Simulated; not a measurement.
# TaRu5: one candidate of a structure search, part 4 of 4

Where does this trial cell of TaRu5 go when cell and atoms are let free?

DFT PBE, scalar-relativistic, plane waves, PAW.

### Step 5. Final relaxation

The end of the coarse run is made exact in the group found at a tolerance of 0.06 Å and reduced to its primitive cell.

The input, input.yaml:

```yaml
crystal:
  lattice:
    - [2.7585892879, 0.0, 0.0]
    - [0.0, 2.7585892879, 0.0]
    - [0.0, 0.0, 11.5116491595]
  atoms:
    - { symbol: Ta, position: [0.0, 0.0, 0.0] }
    - { symbol: Ru, position: [0.0, 0.0, 0.6645217475] }
    - { symbol: Ru, position: [0.5, 0.5, 0.8187973081] }
    - { symbol: Ru, position: [0.5, 0.5, 0.1812026919] }
    - { symbol: Ru, position: [0.0, 0.0, 0.3354782525] }
    - { symbol: Ru, position: [0.5, 0.5, 0.5] }
basis:
  ecutwfc: 420
kpoints:
  mp_grid: { grid: [14, 14, 4] }
hamiltonian:
  xc: pbe
scf:
  occupations: { method: gaussian, width: 0.1 }
output:
  forces: true
  stress: true
  eigenvalues: true
  write_density: true
  write_potential: true
  elf: true
  volumetric_format: npy
relax:
  adjacent_minimum: "off"
  f_tol: 0.01
  max_steps: 80
  cell: { stress_tol: 0.05 }
```

On the command line:

```sh
> dft run input.yaml --threads 1 --pin off --max-ram 2560MiB --backend cpu --events-out ev --progress --plain --runs-dir out
```

Standard output:

```text
Warning: RAYON_NUM_THREADS=1 ignored (pool sized by the plan → 1); use --threads N
Engine: dft, x86_64-unknown-linux-gnu
Pseudopotentials: kind: paw
Pseudopotential: Ta, paw, valence charge 13, recommended cutoff 420 eV (normal), Ta.paw
Pseudopotential: Ru, paw, valence charge 16, recommended cutoff 420 eV (normal), Ru.paw
Functional definition: PBE
  parameter kappa = 0.804
  parameter beta = 0.06672455060314922
  exchange = pbe_x(kappa = kappa, mu = beta*pi^2/3)
  correlation = pbe_c(beta = beta)
Crystal: 6 atoms, lattice volume = 87.602 Å³
Basis set: ecut = 420 eV, 1723 PW (Γ), exchange–correlation on 40×40×160 points (8 copies of the dense FFT grid, shifted against one another)
Bands: 56, of which v1, the nominal top of the filled ones, is band 47 counted from 1 (46 counted from 0)
Symmetry: 16 space group operations
Space group: P4/mmm (ITA 123), of the structure as read, at distance tolerance 4.4e-5 Å
k-points: 108 of 784
Non-local potential: Ta, projectors of the file, l = 0: 3, l = 1: 2, l = 2: 2, l = 3: 1
Non-local potential: Ru, projectors of the file, l = 0: 3, l = 1: 2, l = 2: 2, l = 3: 1
PAW form: soft (Blöchl's): semilocal exchange-correlation on the pseudo side does not see the compensation charge
PAW one-centre angular grid: Ta, 590 points (default); XC on 64 Gauss nodes
PAW one-centre angular grid: Ru, 590 points (default); XC on 64 Gauss nodes
Initial density: superposition of atomic densities (neutral atoms: chi_scale 0, normalization atom), corrected by the library's trained network
Initial wavefunctions: pseudopotential atomic-orbital guess
Functional: x = pbe(κ = 0.804, μ = 0.2195149727645171), c = pbe(β = 0.06672455060314922)
SCF iter   1: F=—  HF=-39325.471184 eV  |F-HF|=—  |Δ(HF+E_count)|=         —  Δρ=1.80e-2  dr2=2.32e0  ethr=1.77e-3  ⟨swp⟩=5.1  Hψ=19006  notcnv=0
preconditioner: auto → Kerker (q_TF=auto, 2.756 Å⁻¹)  [metal: Δε(μ)=0.001 eV  Ē_g=4.646 eV  σ=0.100 eV  W_gap=0.00  n_scr=30 (ndim 8)  ℏωp=26.6 eV  f_vac=0.000  D(μ)=6.07/eV (n_scr^D=68)]
SCF iter   2: F=—  HF=-39325.436945 eV  |F-HF|=—  |Δ(HF+E_count)|=   3.42e-2  Δρ=8.95e-3  dr2=7.67e-1  ethr=1.77e-3  ⟨swp⟩=1.0  Hψ=7020  notcnv=0
SCF iter   3: F=—  HF=-39325.418983 eV  |F-HF|=—  |Δ(HF+E_count)|=   1.80e-2  Δρ=1.37e-3  dr2=2.32e-2  ethr=8.25e-4  ⟨swp⟩=1.0  Hψ=5821  notcnv=0
SCF iter   4: F=—  HF=-39325.417921 eV  |F-HF|=—  |Δ(HF+E_count)|=   1.06e-3  Δρ=3.00e-4  dr2=3.12e-4  ethr=2.49e-5  ⟨swp⟩=1.1  Hψ=5837  notcnv=0
SCF iter   5: F=—  HF=-39325.417910 eV  |F-HF|=—  |Δ(HF+E_count)|=   1.09e-5  Δρ=8.94e-5  dr2=7.43e-6  ethr=3.35e-7  ⟨swp⟩=2.3  Hψ=9921  notcnv=0
SCF iter   6: F=—  HF=-39325.418004 eV  |F-HF|=—  |Δ(HF+E_count)|=   9.45e-5  Δρ=2.84e-5  dr2=7.47e-7  ethr=7.98e-9  ⟨swp⟩=2.0  Hψ=9665  notcnv=0
SCF iter   7: F=-39325.418004 eV  HF=-39325.418004 eV  |F-HF|=1.59e-8  |Δ(HF+E_count)|=   7.68e-8  Δρ=6.79e-6  dr2=3.91e-8  ethr=1.08e-10  ⟨swp⟩=11.8  Hψ=39588  notcnv=0
SCF 1 converged in 7 iterations: F = -39325.418004 eV  dr2 = 3.91e-8
relax step   1: F+E_penalty+E_count = -39325.41800423 eV  Δ(F+E_penalty+E_count) = +0.000e0 eV  max|allowed force component| = 2.426e-2 eV/Å  Δτ_max = 0.0000 Å  P = -0.574 GPa  Ω = 87.602 Å³  (7 SCF iters, dr2 threshold 1.00e-7 eV, accepted)
Crystal: 6 atoms, lattice volume = 87.212 Å³
Basis set: ecut = 420 eV, 1747 PW (Γ), exchange–correlation on 40×40×160 points (8 copies of the dense FFT grid, shifted against one another)
Initial density: handed on by an earlier stage of this run
Initial wavefunctions: those handed on with the density
iter 1 solved again at ethr=8.32e-5 eV; its pass at ethr=3.10e-3 eV (dr2=7.74e-2 eV) is discarded
SCF iter   1: F=—  HF=-39325.423962 eV  |F-HF|=—  |Δ(HF+E_count)|=         —  Δρ=5.21e-3  dr2=7.65e-2  ethr=8.32e-5  ⟨swp⟩=1.0  Hψ=24277  notcnv=0
preconditioner: auto → Kerker (q_TF=auto, 2.758 Å⁻¹)  [metal: Δε(μ)=0.010 eV  Ē_g=4.663 eV  σ=0.100 eV  W_gap=0.06  n_scr=30 (ndim 8)  ℏωp=26.7 eV  f_vac=0.000  D(μ)=6.41/eV (n_scr^D=84)]
SCF iter   2: F=—  HF=-39325.420554 eV  |F-HF|=—  |Δ(HF+E_count)|=   3.41e-3  Δρ=2.62e-3  dr2=2.48e-2  ethr=8.22e-5  ⟨swp⟩=1.0  Hψ=6048  notcnv=0
SCF iter   3: F=—  HF=-39325.419231 eV  |F-HF|=—  |Δ(HF+E_count)|=   1.32e-3  Δρ=3.39e-4  dr2=3.69e-4  ethr=2.66e-5  ⟨swp⟩=1.0  Hψ=6052  notcnv=0
SCF iter   4: F=—  HF=-39325.419270 eV  |F-HF|=—  |Δ(HF+E_count)|=   3.89e-5  Δρ=7.74e-5  dr2=1.83e-5  ethr=3.96e-7  ⟨swp⟩=2.1  Hψ=9997  notcnv=0
SCF iter   5: F=—  HF=-39325.419269 eV  |F-HF|=—  |Δ(HF+E_count)|=   5.05e-7  Δρ=2.40e-5  dr2=9.49e-7  ethr=1.97e-8  ⟨swp⟩=1.2  Hψ=6772  notcnv=0
SCF iter   6: F=-39325.419269 eV  HF=-39325.419269 eV  |F-HF|=1.23e-7  |Δ(HF+E_count)|=   8.16e-8  Δρ=5.33e-6  dr2=1.37e-7  ethr=6.45e-10  ⟨swp⟩=8.5  Hψ=38736  notcnv=0
SCF 2 converged in 6 iterations: F = -39325.419269 eV  dr2 = 1.37e-7
relax step   2: F+E_penalty+E_count = -39325.41926926 eV  Δ(F+E_penalty+E_count) = -1.265e-3 eV  max|allowed force component| = 9.122e-2 eV/Å  Δτ_max = 0.0096 Å  P = +0.680 GPa  Ω = 87.212 Å³  energy of the carried Pulay correction = +1.657e-4 eV  (6 SCF iters, dr2 threshold 6.00e-7 eV, accepted)
Crystal: 6 atoms, lattice volume = 87.401 Å³
Basis set: ecut = 420 eV, 1739 PW (Γ), exchange–correlation on 40×40×160 points (8 copies of the dense FFT grid, shifted against one another)
iter 1 solved again at ethr=1.61e-5 eV; its pass at ethr=3.10e-3 eV (dr2=1.50e-2 eV) is discarded
SCF iter   1: F=—  HF=-39325.430467 eV  |F-HF|=—  |Δ(HF+E_count)|=         —  Δρ=2.63e-3  dr2=1.62e-2  ethr=1.61e-5  ⟨swp⟩=1.3  Hψ=23302  notcnv=0
preconditioner: auto → Kerker (q_TF=auto, 2.757 Å⁻¹)  [metal: Δε(μ)=0.005 eV  Ē_g=4.653 eV  σ=0.100 eV  W_gap=0.03  n_scr=30 (ndim 8)  ℏωp=26.6 eV  f_vac=0.000  D(μ)=6.24/eV (n_scr^D=76)]
SCF iter   2: F=—  HF=-39325.429602 eV  |F-HF|=—  |Δ(HF+E_count)|=   8.65e-4  Δρ=1.32e-3  dr2=5.05e-3  ethr=1.61e-5  ⟨swp⟩=1.0  Hψ=6048  notcnv=0
SCF iter   3: F=—  HF=-39325.429283 eV  |F-HF|=—  |Δ(HF+E_count)|=   3.19e-4  Δρ=1.83e-4  dr2=8.07e-5  ethr=5.43e-6  ⟨swp⟩=1.0  Hψ=6050  notcnv=0
SCF iter   4: F=—  HF=-39325.429337 eV  |F-HF|=—  |Δ(HF+E_count)|=   5.45e-5  Δρ=4.13e-5  dr2=4.96e-6  ethr=8.68e-8  ⟨swp⟩=2.0  Hψ=7811  notcnv=0
iter 5 did not close the SCF: its close was put off for the readings that it lacked (scf_convergence_deferred on its scf_iter line)
SCF iter   5: F=-39325.429337 eV  HF=-39325.429337 eV  |F-HF|=3.01e-7  |Δ(HF+E_count)|=   2.27e-7  Δρ=1.40e-5  dr2=3.66e-7  ethr=5.33e-9  ⟨swp⟩=1.9  Hψ=8562  notcnv=0
SCF iter   6: F=-39325.429337 eV  HF=-39325.429337 eV  |F-HF|=3.86e-8  |Δ(HF+E_count)|=   3.90e-8  Δρ=3.74e-6  dr2=4.33e-8  ethr=3.93e-10  ⟨swp⟩=6.4  Hψ=40129  notcnv=0
the search or the solves at the SCF's close seem to have found levels that the self-consistency loop had missed (the run counts 1). By its estimate they hold under 1e-12 electrons; where the run keeps them, the occupations were computed again with them
SCF 3 converged in 6 iterations: F = -39325.429337 eV  dr2 = 4.33e-8
relax step   3: F+E_penalty+E_count = -39325.42933713 eV  Δ(F+E_penalty+E_count) = -1.007e-2 eV  max|allowed force component| = 9.409e-3 eV/Å  Δτ_max = 0.0081 Å  P = +0.016 GPa  Ω = 87.401 Å³  energy of the carried Pulay correction = +8.525e-5 eV  (6 SCF iters, dr2 threshold 6.00e-7 eV, accepted)
Crystal: 6 atoms, lattice volume = 87.408 Å³
iter 1 solved again at ethr=4.42e-8 eV; its pass at ethr=3.10e-3 eV (dr2=4.11e-5 eV) is discarded
SCF iter   1: F=—  HF=-39325.429285 eV  |F-HF|=—  |Δ(HF+E_count)|=         —  Δρ=1.24e-4  dr2=3.85e-5  ethr=4.42e-8  ⟨swp⟩=2.0  Hψ=22743  notcnv=0
preconditioner: auto → Kerker (q_TF=auto, 2.757 Å⁻¹)  [metal: Δε(μ)=0.012 eV  Ē_g=4.650 eV  σ=0.100 eV  W_gap=0.07  n_scr=30 (ndim 8)  ℏωp=26.6 eV  f_vac=0.000  D(μ)=6.30/eV (n_scr^D=76)]
SCF iter   2: F=—  HF=-39325.429353 eV  |F-HF|=—  |Δ(HF+E_count)|=   6.81e-5  Δρ=6.41e-5  dr2=1.21e-5  ethr=4.14e-8  ⟨swp⟩=1.0  Hψ=6048  notcnv=0
SCF iter   3: F=—  HF=-39325.429349 eV  |F-HF|=—  |Δ(HF+E_count)|=   3.88e-6  Δρ=1.09e-5  dr2=4.78e-7  ethr=1.30e-8  ⟨swp⟩=1.0  Hψ=6048  notcnv=0
iter 4 did not close the SCF: its close was put off for the readings that it lacked (scf_convergence_deferred on its scf_iter line)
SCF iter   4: F=-39325.429349 eV  HF=-39325.429349 eV  |F-HF|=1.20e-8  |Δ(HF+E_count)|=   3.37e-8  Δρ=2.80e-6  dr2=1.42e-8  ethr=5.14e-10  ⟨swp⟩=2.0  Hψ=6583  notcnv=0
iter 5 did not close the SCF: its close was put off for the readings that it lacked (scf_convergence_deferred on its scf_iter line)
SCF iter   5: F=-39325.429349 eV  HF=-39325.429349 eV  |F-HF|=3.01e-9  |Δ(HF+E_count)|=   1.23e-9  Δρ=9.04e-7  dr2=3.31e-9  ethr=1.53e-11  ⟨swp⟩=2.0  Hψ=9834  notcnv=0
SCF iter   6: F=-39325.429349 eV  HF=-39325.429349 eV  |F-HF|=1.75e-10  |Δ(HF+E_count)|=  2.04e-10  Δρ=2.22e-7  dr2=2.01e-10  ethr=3.56e-12  ⟨swp⟩=4.9  Hψ=30376  notcnv=0
SCF 4 converged in 6 iterations: F = -39325.429349 eV  dr2 = 2.01e-10
relax step   4: F+E_penalty+E_count = -39325.42934918 eV  Δ(F+E_penalty+E_count) = -1.205e-5 eV  max|allowed force component| = 4.046e-3 eV/Å  Δτ_max = 0.0006 Å  P = -0.005 GPa  Ω = 87.408 Å³  energy of the carried Pulay correction = +8.245e-5 eV  (6 SCF iters, dr2 threshold 1.97e-8 eV, accepted)
Initial wavefunctions: pseudopotential atomic-orbital guess (no wavefunctions were taken with the density)
iter 1 solved again at ethr=8.95e-8 eV; its pass at ethr=3.10e-3 eV (dr2=8.33e-5 eV) is discarded
SCF iter   1: F=—  HF=-39325.429206 eV  |F-HF|=—  |Δ(HF+E_count)|=         —  Δρ=5.12e-5  dr2=1.87e-7  ethr=8.95e-8  ⟨swp⟩=3.1  Hψ=35815  notcnv=0
preconditioner: auto → Kerker (q_TF=auto, 2.757 Å⁻¹)  [metal: Δε(μ)=0.011 eV  Ē_g=4.650 eV  σ=0.100 eV  W_gap=0.06  n_scr=30 (ndim 8)  ℏωp=26.6 eV  f_vac=0.000  D(μ)=6.30/eV (n_scr^D=76)]
SCF iter   2: F=—  HF=-39325.429271 eV  |F-HF|=—  |Δ(HF+E_count)|=   6.58e-5  Δρ=2.48e-5  dr2=3.56e-8  ethr=2.01e-10  ⟨swp⟩=2.8  Hψ=11676  notcnv=0
SCF iter   3: F=—  HF=-39325.429272 eV  |F-HF|=—  |Δ(HF+E_count)|=   6.19e-7  Δρ=3.54e-6  dr2=1.74e-9  ethr=3.83e-11  ⟨swp⟩=2.7  Hψ=10894  notcnv=0
iter 4 did not close the SCF: its close was put off for the readings that it lacked (scf_convergence_deferred on its scf_iter line)
SCF iter   4: F=-39325.429272 eV  HF=-39325.429272 eV  |F-HF|=0.00e0  |Δ(HF+E_count)|=   1.15e-8  Δρ=4.02e-7  dr2=4.20e-11  ethr=1.87e-12  ⟨swp⟩=2.3  Hψ=8985  notcnv=0
iter 5 did not close the SCF: its close was put off for the readings that it lacked (scf_convergence_deferred on its scf_iter line)
SCF iter   5: F=-39325.429272 eV  HF=-39325.429272 eV  |F-HF|=7.28e-12  |Δ(HF+E_count)|=    0.00e0  Δρ=1.03e-7  dr2=3.41e-12  ethr=1.00e-12  ⟨swp⟩=1.0  Hψ=6048  notcnv=0
iter 6 did not close the SCF: its close was put off for the readings that it lacked (scf_convergence_deferred on its scf_iter line)
SCF iter   6: F=-39325.429272 eV  HF=-39325.429272 eV  |F-HF|=7.28e-12  |Δ(HF+E_count)|=  1.46e-11  Δρ=2.31e-8  dr2=3.46e-13  ethr=1.00e-12  ⟨swp⟩=1.0  Hψ=6048  notcnv=0
iter 7 did not close the SCF: its close was put off for the readings that it lacked (scf_convergence_deferred on its scf_iter line)
SCF iter   7: F=-39325.429272 eV  HF=-39325.429272 eV  |F-HF|=0.00e0  |Δ(HF+E_count)|=    0.00e0  Δρ=5.05e-9  dr2=5.29e-14  ethr=1.00e-12  ⟨swp⟩=1.0  Hψ=6048  notcnv=0
SCF iter   8: F=-39325.429272 eV  HF=-39325.429272 eV  |F-HF|=1.46e-11  |Δ(HF+E_count)|=  2.18e-11  Δρ=1.65e-9  dr2=1.96e-15  ethr=1.00e-12  ⟨swp⟩=2.3  Hψ=17597  notcnv=0
SCF 5 converged in 8 iterations: F = -39325.429272 eV  dr2 = 1.96e-15
relax step   5: F+E_penalty+E_count = -39325.42927199 eV  Δ(F+E_penalty+E_count) = +7.718e-5 eV  max|allowed force component| = 3.996e-3 eV/Å  Δτ_max = 0.0000 Å  P = -0.004 GPa  Ω = 87.408 Å³  stress off target by 7.15e-3 GPa  SCF on the basis re-selected at this cell (its energy is not comparable with the rows above)  (8 SCF iters)
basis re-selected at this cell: Δ(F+E_penalty+E_count) = +7.718e-5 eV, ΔP = +0.001 GPa vs the last step (what re-selecting the basis moved, of the pressure what is left beyond the Pulay correction that the steps carried, after the strain that the cell walked since its last selection, with what the two solves' SCF thresholds leave and, on support functions, any second-order correction that the steps lacked; it is no measure of the basis error at this ecutwfc). This SCF's stress stands 7.15e-3 GPa from its target on what of the cell is left free (relax.cell.stress_tol is 5.00e-2 GPa) and its largest allowed force component is 4.00e-3 eV/Å (relax.f_tol is 1.00e-2 eV/Å): within both
SCF converged after 8 iterations
Free energy (F): -39325.429272 eV
Harris-Foulkes:  -39325.429272 eV  (|F-HF|=1.46e-11)
Internal energy: -39325.397782 eV  (E = F + TS)
E sigma→0 (E₀):  -39325.413527 eV
Entropy (-TS):   -0.031490 eV (-5.248 meV/atom)
Fermi energy:    22.001063 eV
--- Per-component energies (eV) ---
  E_band       = -435.490699
  E_kinetic    = 2934.646158
  E_local      = -7691.447707  (includes V_loc(G=0)·N_el)
  E_nonlocal   = 1730.180351
  E_hartree    = 2605.830401
  E_xc         = -1170.534154
  E_vxc        = -1399.243564  (∫ρ·V_xc dr)
  E_paw        = -25700.283422  (= ΣΔE_a)
  E_vpaw       = -1221.285992  (= ΣTr[D̂ρ^β])
  E_aug_tail   = -0.000746  (compensation charges beyond the density's cutoff)
  E_ewald      = -12033.788662
  E_smearing   = -0.031490  (= −TS)
  E_closure    = -0.000000  (closes the sum)
  Σ components = -39325.429272   (vs F -39325.429272, Δ=0.00e0)
--- Forces (eV/Å), atoms counted from 1 ---
  atom   1  Ta     0.00000000     0.00000000     0.00000000
  atom   2  Ru     0.00000000     0.00000000    -0.00346148
  atom   3  Ru     0.00000000     0.00000000     0.00399645
  atom   4  Ru     0.00000000     0.00000000    -0.00399645
  atom   5  Ru    -0.00000000     0.00000000     0.00346148
  atom   6  Ru     0.00000000     0.00000000     0.00000000
  max |Σ_I F_I| component: 1.73e-18 eV/Å
--- Stress (GPa, compression-positive) ---
       -0.007151       0.000000       0.000000
        0.000000      -0.007151       0.000000
        0.000000       0.000000       0.001950
  P = ⅓ Tr σ = -0.0041 GPa (-0.041 kbar)
--- Band table (eV; the first three rows and the last of 108) ---
  k-point 0: bands = ["-50.9806", "-50.9635", "-50.7155", "-50.6791", "-50.6710", "-45.5875", "-21.2281", "-21.1074", "-20.7807", "-20.7807", "-20.7430", "-20.7430", "-20.7373", "-20.5484", "-20.4556", "-20.4556", "-20.4179", "-20.3924", "-20.3924", "-20.3624", "-20.3624", "-12.1724", "-11.5589", "-11.5589", "14.1102", "15.4477", "15.6763", "16.0351", "16.4693", "16.5821", "16.8965", "16.9246", "17.7134", "18.9154", "19.1810", "19.5982", "19.5982", "20.1552", "20.1552", "20.2310", "21.1016", "21.1016", "21.1024", "21.2922", "21.7062", "21.8366", "21.9330", "22.4303", "22.5980", "22.5980", "22.6481", "22.9707", "23.1841", "23.3868", "23.3868", "23.4639"]
  k-point 1: bands = ["-50.9806", "-50.9635", "-50.7155", "-50.6793", "-50.6709", "-45.5875", "-21.2277", "-21.1084", "-20.7807", "-20.7807", "-20.7431", "-20.7431", "-20.7352", "-20.5512", "-20.4555", "-20.4555", "-20.4167", "-20.3926", "-20.3926", "-20.3622", "-20.3622", "-12.1724", "-11.5589", "-11.5589", "14.1941", "15.0046", "16.0746", "16.1522", "16.4843", "16.4888", "16.8433", "16.9184", "17.8179", "18.6691", "19.3995", "19.6173", "19.6173", "20.0963", "20.0963", "20.1878", "20.8094", "21.2123", "21.2123", "21.4416", "21.6008", "21.7087", "21.9278", "22.4086", "22.4086", "22.4963", "22.6566", "23.1716", "23.4705", "23.5024", "23.5314", "23.5314"]
  k-point 2: bands = ["-50.9805", "-50.9635", "-50.7155", "-50.6794", "-50.6707", "-45.5875", "-21.2271", "-21.1094", "-20.7806", "-20.7806", "-20.7431", "-20.7431", "-20.7330", "-20.5540", "-20.4553", "-20.4553", "-20.4156", "-20.3929", "-20.3929", "-20.3621", "-20.3621", "-12.1724", "-11.5589", "-11.5589", "14.3422", "14.6976", "16.1362", "16.3671", "16.5114", "16.5132", "16.7897", "16.8269", "17.9513", "18.4725", "19.5461", "19.6399", "19.6399", "20.0392", "20.0392", "20.1331", "20.6359", "21.2439", "21.3383", "21.3383", "21.7113", "21.7526", "21.9226", "22.2293", "22.2293", "22.4619", "22.6654", "23.1592", "23.4768", "23.6462", "23.6462", "24.2410"]
  k-point 107: bands = ["-50.8542", "-50.8540", "-50.6345", "-50.6079", "-50.6078", "-45.4184", "-21.2647", "-21.2647", "-21.1981", "-21.1981", "-20.8577", "-20.8577", "-20.8428", "-20.8368", "-20.7446", "-20.7446", "-20.6799", "-20.6799", "-20.6403", "-20.6263", "-20.6248", "-12.5714", "-12.5714", "-11.9140", "16.1450", "16.3041", "16.4485", "16.5061", "16.6859", "16.6859", "17.0203", "17.0203", "17.5556", "17.7205", "18.8395", "18.8395", "19.3455", "19.3455", "21.5306", "22.0179", "22.5644", "22.5644", "23.1216", "23.1538", "23.1538", "23.1932", "23.5030", "23.8407", "23.8430", "24.0650", "24.0697", "24.0717", "25.7738", "27.6139", "27.6139", "27.8529"]
--- Relaxed structure (4 steps of the walk, 4 accepted, 1 SCFs on fresh bases) ---
  F+E_penalty+E_count = -39325.42927199 eV   max|allowed force component| = 3.996e-3 eV/Å   (the final SCF, on the basis selected at the relaxed cell)
  cell:  # Å, volume = 87.4075 Å³
    - [2.7419318383061966, 2.3177434561561096e-34, 0.0]
    - [2.3177434561561096e-34, 2.7419318383061966, 0.0]
    - [0.0, 0.0, 11.626137751580872]
  atoms:
    - { symbol: Ta, position: [-2.63797649269865e-35, 1.5948309315109004e-35, -6.278869676350213e-21] }
    - { symbol: Ru, position: [-6.249782774000676e-38, -1.403360313798334e-36, 0.664511362692698] }
    - { symbol: Ru, position: [0.5, 0.5, 0.8186172911606215] }
    - { symbol: Ru, position: [0.5, 0.5, 0.1813827088393785] }
    - { symbol: Ru, position: [1.7186902628501864e-35, -1.6760781075729092e-36, 0.3354886373073022] }
    - { symbol: Ru, position: [0.5, 0.5, 0.5] }
```

It took 2.5 min on 1 thread of AMD EPYC 7R43 (Zen 3), shared host; peak memory 0.69 GiB.

The steps of the relaxation:

| step | energy from step 1 (eV/cell) | largest force component (eV/Å) | pressure (GPa) | volume (Å³) |
| --- | --- | --- | --- | --- |
| 1 | 0.0000 | 0.0243 | -0.57 | 87.60 |
| 2 | -0.0013 | 0.0912 | 0.68 | 87.21 |
| 3 | -0.0113 | 0.0094 | 0.02 | 87.40 |
| 4 | -0.0113 | 0.0040 | -0.01 | 87.41 |
| 5 | -0.0113 | 0.0040 | 0.00 | 87.41 |

Step 1 is the start. Step 5 repeats the geometry before it on a plane-wave basis chosen anew for that cell, so its energy need not be comparable with the rows above.

|  | before | after | change |
| --- | --- | --- | --- |
| a (Å) | 2.759 | 2.742 | -0.6 % |
| b (Å) | 2.759 | 2.742 | -0.6 % |
| c (Å) | 11.512 | 11.626 | +1.0 % |
| volume (Å³/atom) | 14.60 | 14.57 | -0.2 % |
| shortest distance (Å) | 2.638 | 2.640 | +0.1 % |
| space group (0.01 Å) | P4/mmm | P4/mmm | same |

The run keeps the 16 symmetry operations of the start, so it could not have lowered the symmetry.

Density in a lattice plane of the grid's cell (edges 2.74 and 11.63 Å, at 0.000 of the third edge), which holds Ta and Ru.

Ten even steps from '0' (0.17 e/Å³) to '9' (9.80 e/Å³):
```
320002
000000
000000
000000
000000
740004
960006
210001
000000
000000
000000
210001
960006
740004
000000
000000
000000
000000
320002
341014
```
Columns run along the first of these edges and rows up along the second, over one cell in 6 and 20 even steps from the bottom left corner. Atoms in the plane (fractional): Ta at (1.00, 1.00), Ru at (1.00, 0.66), Ru at (0.00, 0.34).

ELF in the same plane.

Values, 12 rows by 6 columns:
```
0.27 0.18 0.30 0.48 0.30 0.18
0.26 0.28 0.31 0.33 0.31 0.28
0.27 0.24 0.29 0.33 0.29 0.24
0.19 0.64 0.35 0.31 0.35 0.64
0.33 0.26 0.27 0.34 0.27 0.26
0.21 0.24 0.29 0.31 0.29 0.24
0.33 0.26 0.27 0.34 0.27 0.26
0.19 0.64 0.35 0.31 0.35 0.64
0.27 0.24 0.29 0.33 0.29 0.24
0.26 0.28 0.31 0.33 0.31 0.28
0.27 0.18 0.30 0.48 0.30 0.18
0.00 0.62 0.47 0.36 0.47 0.62
```
Columns run along the first of these edges and rows up along the second, over one cell in 6 and 12 even steps from the bottom left corner. Atoms in the plane (fractional): Ta at (1.00, 1.00), Ru at (1.00, 0.66), Ru at (0.00, 0.34).

Both are smooth fields of the valence electrons: close to the nuclei they are not physical.

Maxima of ELF outside the ion cores: 0.48 between the atoms, 1.7 Å from Ta.

### Step 6. Summary of results

This closing draws on all 4 parts. Changes of volume or cell count from the first structure of part 1.

| quantity | value |
| --- | --- |
| symmetry at the end (tolerance 0.05 Å) | space group P4/mmm (No. 123) |
| conventional cell | a = 2.742 Å, b = 2.742 Å, c = 11.626 Å, α = 90.00°, β = 90.00°, γ = 90.00° |
| volume | 14.57 Å³/atom |
| energy over the elements | +0.05 eV/atom |
| gap on the mesh | none (metal) |

The space group P4/mmm (No. 123) is kept, and the volume per atom grows by 4.5 % from the first guess. The formation energy of this structure is too near zero to say whether it is bound against the elements. No finished test with a distortion of lower symmetry is shown, so the end may be a saddle point. The runs treat Ta without spin-orbit coupling. Other magnetic orders were not searched.
